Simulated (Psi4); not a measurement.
# GeH2I (SMILES [GeH2][I]): UM06-2X/def2-TZVP (core potential, ints tolerance 1e-10, sweep point 5)

What is the vertical ionisation energy of GeH2I at UM06-2X/def2-TZVP (core potential, ints tolerance 1e-10, sweep point 5)? 

The calculation is run with Psi4 1.11.

4 further runs of the same task are left out: 4 set aside as unsound or not needed.

## Step 1: The structure to begin with

GeH2I: 4 atoms, total charge 0, spin state doublet. SMILES: `[GeH2][I]`. Geometry: relaxed at PBE0-D4/def2-TZVP.

Bond lengths: Ge1–I2 2.509 Å, Ge1–H3 1.546 Å, Ge1–H4 1.546 Å. Angles: I2–Ge1–H3 107.7°, I2–Ge1–H4 107.7°, H3–Ge1–H4 111.0°.

## Step 2: The energy at UM06-2X/def2-TZVP (core potential, ints tolerance 1e-10, sweep point 5)

The input, input.inp:

```
memory 1.6 GB

molecule m {
  0 2
  Ge    -0.030800    -0.331300    -0.438800
  I      1.489500    -0.164100     1.550100
  H     -1.466600    -0.566900     0.084900
  H      0.063500     1.001900    -1.216500
  units angstrom
  symmetry c1
}

set globals {
  basis def2-TZVP
  reference uks
  puream true
  scf_type direct
  dft_radial_points 99
  dft_spherical_points 590
  ints_tolerance 1e-10
  maxiter 150
}

result, w = energy('m06-2x', return_wfn=True)
```

Command:

```bash
$ psi4 -i input.inp -o input.out -n 1
```

input.out:

```text
[...]
    !!!  WARNING: ECP capability is in beta. Please check occupations closely.  !!!
[...]
  Running in c1 symmetry.
[...]
  Nuclear repulsion =  198.800056271228357
[...]
  Multiplicity = 2
[...]
  Nalpha       = 30
  Nbeta        = 29
[...]
    Number of basis functions: 110
[...]
   @DF-UKS iter   1: -2374.14676717270140   -4.41113e+00   2.77679e-02 DIIS/ADIIS
[...]
   @UKS iter  13: -2375.83200003057027   -1.92294e-08   3.06139e-07 DIIS
[...]
   @S^2 Observed:                7.530761495E-01
[...]
    Orbital Energies [Eh]
    ---------------------
    Alpha Occupied:
       1A   -401.053484     2A    -50.563675     3A    -45.088674
       4A    -45.086960     5A    -45.085853     6A     -7.100354
       7A     -6.530999     8A     -5.091636     9A     -5.085067
      10A     -5.083972    11A     -4.696748    12A     -4.693166
      13A     -4.689840    14A     -2.060361    15A     -2.057837
      16A     -2.056882    17A     -2.051179    18A     -2.051149
      19A     -1.432539    20A     -1.431696    21A     -1.428363
      22A     -1.427980    23A     -1.425760    24A     -0.790290
      25A     -0.614863    26A     -0.430841    27A     -0.395648
      28A     -0.346557    29A     -0.324793    30A     -0.273813
    Alpha Virtual:
[...]
  @UKS Final Energy: -2375.83200003057027
   => Energetics <=
    Nuclear Repulsion Energy =            198.8000562712283568
    One-Electron Energy =               -3810.5137894087611130
    Two-Electron Energy =                1284.2229449791955176
    DFT Exchange-Correlation Energy =     -48.3412118722325914
    Empirical Dispersion Energy =           0.0000000000000000
    VV10 Nonlocal Energy =                  0.0000000000000000
    Total Energy =                      -2375.8320000305702706
[...]
 Multipole Moments:
 ------------------------------------------------------------------------------------
     Multipole            Electronic (a.u.)      Nuclear  (a.u.)        Total (a.u.)
 ------------------------------------------------------------------------------------
 L = 1.  Multiply by 2.5417464519 to convert [e a0] to [Debye]
 Dipole X            :         35.6633173          -36.0157311           -0.3524138
 Dipole Y            :          2.2440293           -2.2977403           -0.0537109
 Dipole Z            :         44.6327413          -45.1118433           -0.4791020
 Magnitude           :                                                    0.5971759
[...]
```

Run time: 48 s. Hardware: 1 thread of Intel Xeon Platinum 8488C (Sapphire Rapids), shared host; peak memory 0.94 GiB.

## Step 3: The singlet cation, same level

The input, calc.inp:

```
memory 1600 MB

molecule {
  1 1
  Ge    -0.030800    -0.331300    -0.438800
  I      1.489500    -0.164100     1.550100
  H     -1.466600    -0.566900     0.084900
  H      0.063500     1.001900    -1.216500
  symmetry c1
}

set {
  basis                def2-TZVP
  puream               true
  scf_type             direct
  dft_radial_points    99
  dft_spherical_points 590
  ints_tolerance       1e-10
  maxiter              60
}

energy('m06-2x')
```

Command:

```bash
$ psi4 -n 1 calc.inp calc.out
```

calc.out:

```text
[...]
    !!!  WARNING: ECP capability is in beta. Please check occupations closely.  !!!
[...]
  Running in c1 symmetry.
[...]
  Nuclear repulsion =  198.800056271228357
[...]
  Multiplicity = 1
[...]
  Nalpha       = 29
  Nbeta        = 29
[...]
    Number of basis functions: 110
[...]
   @DF-RKS iter   1: -2373.97522160662402   -4.23959e+00   2.71608e-02 DIIS/ADIIS
[...]
   @RKS iter  12: -2375.51438239718209   -1.22586e-08   1.77801e-07 DIIS
[...]
    Orbital Energies [Eh]
    ---------------------
    Doubly Occupied:
       1A   -401.322807     2A    -50.831511     3A    -45.357233
       4A    -45.354500     5A    -45.353490     6A     -7.329251
       7A     -6.797464     8A     -5.322063     9A     -5.314103
      10A     -5.310364    11A     -4.966236    12A     -4.957959
      13A     -4.954845    14A     -2.289781    15A     -2.287939
      16A     -2.284541    17A     -2.277687    18A     -2.277463
      19A     -1.702249    20A     -1.700759    21A     -1.697459
      22A     -1.690634    23A     -1.689432    24A     -1.005693
      25A     -0.833421    26A     -0.651672    27A     -0.607555
      28A     -0.547329    29A     -0.532604
[...]
  @RKS Final Energy: -2375.51438239718209
   => Energetics <=
    Nuclear Repulsion Energy =            198.8000562712283568
    One-Electron Energy =               -3796.0083526880125646
    Two-Electron Energy =                1269.8915216804264219
    DFT Exchange-Correlation Energy =     -48.1976076608242252
    Empirical Dispersion Energy =           0.0000000000000000
    VV10 Nonlocal Energy =                  0.0000000000000000
    Total Energy =                      -2375.5143823971820893
[...]
 Multipole Moments:
 ------------------------------------------------------------------------------------
     Multipole            Electronic (a.u.)      Nuclear  (a.u.)        Total (a.u.)
 ------------------------------------------------------------------------------------
 L = 1.  Multiply by 2.5417464519 to convert [e a0] to [Debye]
 Dipole X            :         34.8890183          -36.0157311           -1.1267128
 Dipole Y            :          2.0955769           -2.2977403           -0.2021633
 Dipole Z            :         43.5435259          -45.1118433           -1.5683174
 Magnitude           :                                                    1.9416414
[...]
```

Run time: 33 s. Hardware: 1 thread of Intel Xeon Platinum 8488C (Sapphire Rapids), shared host; peak memory 0.94 GiB.

## Step 4: What came out

At UM06-2X/def2-TZVP (core potential, ints tolerance 1e-10, sweep point 5):

| quantity | value |
| --- | --- |
| doublet GeH2I: total energy | -2375.83200 Eh |
| doublet GeH2I: dipole moment | 1.52 D |
| doublet GeH2I: HOMO energy (highest over α and β) | -7.45 eV |
| doublet GeH2I: LUMO energy (lowest over α and β) | -2.79 eV |
| doublet GeH2I: ⟨S²⟩ | 0.753 |
| singlet cation: total energy | -2375.51438 Eh |
| singlet cation: HOMO energy | -14.49 eV |
| singlet cation: LUMO energy | -9.69 eV |
| singlet cation: HOMO–LUMO gap | 4.80 eV |
| vertical ionisation energy (to the singlet cation) | 8.643 eV |

What this shows: Removing an electron at fixed nuclei costs 8.64 eV (199 kcal/mol). Only the singlet of the ionised species was computed; a triplet could lie lower.
